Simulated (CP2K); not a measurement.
# C2H2BFO (SMILES C#CB(O)F) at IPEA1-xTB

What is the energy difference between two shapes of C2H2BFO at IPEA1-xTB? 

The calculation is run with CP2K 2026.2.

5 further runs of the same task are left out: 5 set aside as unsound or not needed.

### 1 Starting point

The species is C2H2BFO (7 atoms), meant as a singlet with charge 0. SMILES: `C#CB(O)F`. The shape is that of a GFN2-xTB optimisation. This is one conformer, not always the lowest.

Bond lengths: C1–C2 1.202 Å, C2–B3 1.524 Å, B3–O4 1.330 Å, B3–F5 1.344 Å, C1–H6 1.051 Å, O4–H7 0.958 Å. Angles: C1–C2–B3 179.2°, C2–B3–O4 121.9°, C2–B3–F5 119.3°, O4–B3–F5 118.8°, C2–C1–H6 179.6°, B3–O4–H7 116.1°.

### 2 Energy and gradient at IPEA1-xTB

Contents of run.inp:

```
&FORCE_EVAL
    METHOD QS
    &DFT
        &QS
            METHOD XTB
            EPS_DEFAULT 1.0E-10
            &XTB
                GFN_TYPE TBLITE
                &TBLITE
                    METHOD IPEA1
                &END TBLITE
                CHECK_ATOMIC_CHARGES F
            &END XTB
        &END QS
        &POISSON
            PERIODIC NONE
            POISSON_SOLVER ANALYTIC
        &END POISSON
        &SCF
            SCF_GUESS ATOMIC
            EPS_SCF 1.0E-07
            MAX_SCF 150
            ADDED_MOS 8
            &DIAGONALIZATION
                ALGORITHM STANDARD
            &END DIAGONALIZATION
            &MIXING
                METHOD DIRECT_P_MIXING
                ALPHA 0.4
            &END MIXING
            &SMEAR ON
                METHOD FERMI_DIRAC
                ELECTRONIC_TEMPERATURE [K] 300
            &END SMEAR
        &END SCF
        &PRINT
            &MOMENTS
                PERIODIC F
                REFERENCE COM
                MAX_MOMENT 1
            &END MOMENTS
            &MO ON
                ENERGIES T
                OCCUPATION_NUMBERS T
                NDIGITS 6
                &EACH
                    QS_SCF 0
                &END EACH
                ADD_LAST NUMERIC
            &END MO
            &HIRSHFELD OFF
            &END HIRSHFELD
        &END PRINT
    &END DFT
    &SUBSYS
        &CELL
            ABC 9.8 10.3 13.2
            PERIODIC NONE
        &END CELL
        &COORD
            C      0.635830    -0.076380     1.911110
            C      0.261320     0.043760     0.775350
            B     -0.200810     0.213770    -0.666860
            O     -0.569450    -0.823270    -1.413730
            F     -0.238420     1.445150    -1.203790
            H      0.955760    -0.181700     2.907180
            H     -0.844220    -0.621320    -2.309260
        &END COORD
        &TOPOLOGY
            &CENTER_COORDINATES
            &END CENTER_COORDINATES
        &END TOPOLOGY
    &END SUBSYS
    &PRINT
        &FORCES ON
        &END FORCES
    &END PRINT
&END FORCE_EVAL
&GLOBAL
    PROJECT run
    RUN_TYPE ENERGY_FORCE
    PRINT_LEVEL MEDIUM
&END GLOBAL
```

Started as:

```bash
$ OMP_NUM_THREADS=1 cp2k.psmp -i run.inp > run.out 2>&1
```

The log of the run:

```text
CP2K| version string:                                       CP2K version 2026.2
[...]
 GLOBAL| Method name                                                        CP2K
[...]
 GLOBAL| Run type                                                   ENERGY_FORCE
[...]
                             - Atoms:                                          7
[...]
                             - Spherical basis functions:                     29
[...]
 Number of electrons:                                                         26
[...]
  *** SCF run converged in    17 steps ***
[...]
  Fermi energy:                                                -0.29458416832458
[...]
 TB_DIPOLE| Moment [Debye]         -0.02278217      -0.86804071       0.21953676
 TB_DIPOLE| Derivative [a.u.]       0.00000000       0.00000000       0.00000000
[...]
 ENERGY| Total FORCE_EVAL ( QS ) energy [hartree]            -17.665148787601758
 FORCES| Atomic forces [hartree/bohr]
 FORCES|   Atom     x               y               z               |f|
 FORCES|      1  1.28226165E-03 -5.73325377E-04  5.45739491E-03   5.63525121E-03
 FORCES|      2 -7.18311404E-04 -1.37546513E-03 -2.66776187E-03   3.08623217E-03
 FORCES|      3 -1.51238010E-03 -6.12728728E-03 -2.14428097E-03   6.66549952E-03
 FORCES|      4  2.86443438E-03 -2.64629699E-05  8.51170296E-03   8.98080018E-03
 FORCES|      5  8.74038449E-05  8.79713081E-03 -2.79226995E-03   9.23005533E-03
 FORCES|      6  1.58835452E-03  1.37764961E-04  4.03553857E-03   4.33905759E-03
 FORCES|      7 -3.59176289E-03 -8.32355020E-04 -1.04003237E-02   1.10345053E-02
 FORCES| Sum     1.37476835E-16  1.55040911E-17  1.54390389E-16
 FORCES| Total atomic force                                       2.07308103E-16
[...]
```

Run time: 0.28 s. Hardware: 1 thread of Arm Neoverse V1, shared host.

### 3 The distorted shape, same level

Contents of qs.inp:

```
&GLOBAL
  PROJECT_NAME qs
  RUN_TYPE ENERGY_FORCE
  PRINT_LEVEL MEDIUM
&END

&FORCE_EVAL
  METHOD Quickstep
  &DFT
    CHARGE 0
    MULTIPLICITY 1
    &QS
      METHOD XTB
      EPS_DEFAULT 1.0E-10
      &XTB
        GFN_TYPE TBLITE
        &TBLITE
          METHOD IPEA1
        &END
        CHECK_ATOMIC_CHARGES F
      &END
    &END
    ! cluster boundary conditions
    &POISSON
      PERIODIC NONE
      POISSON_SOLVER ANALYTIC
    &END
    ! SCF settings
    &SCF
      SCF_GUESS ATOMIC
      EPS_SCF 1.0E-07
      MAX_SCF 150
      ADDED_MOS 8
      &DIAGONALIZATION
        ALGORITHM STANDARD
      &END
      &MIXING
        METHOD DIRECT_P_MIXING
        ALPHA 0.4
      &END
      &SMEAR ON
        METHOD FERMI_DIRAC
        ELECTRONIC_TEMPERATURE [K] 300
      &END
    &END
    &PRINT
      &MOMENTS
        PERIODIC F
        REFERENCE COM
        MAX_MOMENT 1
      &END
      &MO ON
        ENERGIES T
        OCCUPATION_NUMBERS T
        NDIGITS 6
        &EACH
          QS_SCF 0
        &END
        ADD_LAST NUMERIC
      &END
      &HIRSHFELD OFF
      &END
    &END
  &END
  ! structure
  &SUBSYS
    ! box in angstrom
    &CELL
      ABC [angstrom] 9.8 10.3 13.2
      PERIODIC NONE
    &END
    &COORD
      C      0.671932    -0.053892     1.891094
      C      0.247153     0.043861     0.798645
      B     -0.195323     0.217869    -0.671495
      O     -0.559875    -0.860187    -1.422877
      F     -0.248917     1.444121    -1.197084
      H      0.963356    -0.171600     2.901099
      H     -0.844544    -0.607190    -2.297534
    &END
    &TOPOLOGY
      &CENTER_COORDINATES
      &END
    &END
  &END
  ! extra output
  &PRINT
    &FORCES ON
    &END
  &END
&END
```

Started as:

```bash
$ OMP_NUM_THREADS=1 cp2k.psmp -i qs.inp -o qs.out
```

The log of the run:

```text
CP2K| version string:                                       CP2K version 2026.2
[...]
 GLOBAL| Method name                                                        CP2K
[...]
 GLOBAL| Run type                                                   ENERGY_FORCE
[...]
                             - Atoms:                                          7
[...]
                             - Spherical basis functions:                     29
[...]
 Number of electrons:                                                         26
[...]
  *** SCF run converged in    17 steps ***
[...]
  Fermi energy:                                                -0.29405912553711
[...]
 TB_DIPOLE| Moment [Debye]         -0.02043598      -0.67046457       0.19775865
 TB_DIPOLE| Derivative [a.u.]       0.00000000       0.00000000       0.00000000
[...]
 ENERGY| Total FORCE_EVAL ( QS ) energy [hartree]            -17.660664183486350
 FORCES| Atomic forces [hartree/bohr]
 FORCES|   Atom     x               y               z               |f|
 FORCES|      1  2.38309028E-02 -8.77257089E-03  7.92131248E-02   8.31840674E-02
 FORCES|      2 -2.59315451E-02  7.38689818E-03 -8.43637534E-02   8.85677943E-02
 FORCES|      3 -6.61016239E-03 -3.56864503E-02  1.65047660E-03   3.63309930E-02
 FORCES|      4  1.26006053E-02  3.18762572E-02  2.82467878E-02   4.44156735E-02
 FORCES|      5 -7.09810281E-04  6.62671239E-03 -5.71660543E-03   8.78047410E-03
 FORCES|      6  2.33758995E-03  1.44346080E-03 -1.41524532E-03   3.09044094E-03
 FORCES|      7 -5.51758019E-03 -2.87430740E-03 -1.76147850E-02   1.86811666E-02
 FORCES| Sum    -2.76688394E-16  1.54390389E-16  8.32667268E-17
 FORCES| Total atomic force                                       3.27606788E-16
[...]
```

Wall time 0.28 s (1 thread of Arm Neoverse V1, shared host).

### 4 Summary of results

At IPEA1-xTB:

| quantity | value |
| --- | --- |
| first shape: total energy | -17.66515 Eh |
| first shape: dipole moment (from atomic charges alone) | 0.90 D |
| first shape: HOMO energy | -13.04 eV |
| first shape: LUMO energy | -7.12 eV |
| first shape: HOMO–LUMO gap | 5.92 eV |
| first shape: largest force on an atom | 0.567 eV/Å |
| distorted shape: total energy | -17.66066 Eh |
| distorted shape: dipole moment (from atomic charges alone) | 0.70 D |
| distorted shape: HOMO energy | -13.14 eV |
| distorted shape: LUMO energy | -7.11 eV |
| distorted shape: HOMO–LUMO gap | 6.04 eV |
| distorted shape: largest force on an atom | 4.554 eV/Å |
| energy change with the atoms displaced | 0.122 eV |

**Reading.** With the atoms displaced the energy rises by 0.12 eV (11.8 kJ/mol). The first shape isn't relaxed at this level, so the change isn't measured from a minimum. The largest force (first shape) is 0.57 eV/Å: the shape isn't a stationary point for this species at this level. The dipole (first shape) comes from point charges on the atoms alone, without atomic dipoles, so it is partial. The dipole (distorted shape) comes from point charges on the atoms alone, without atomic dipoles, so it is partial.
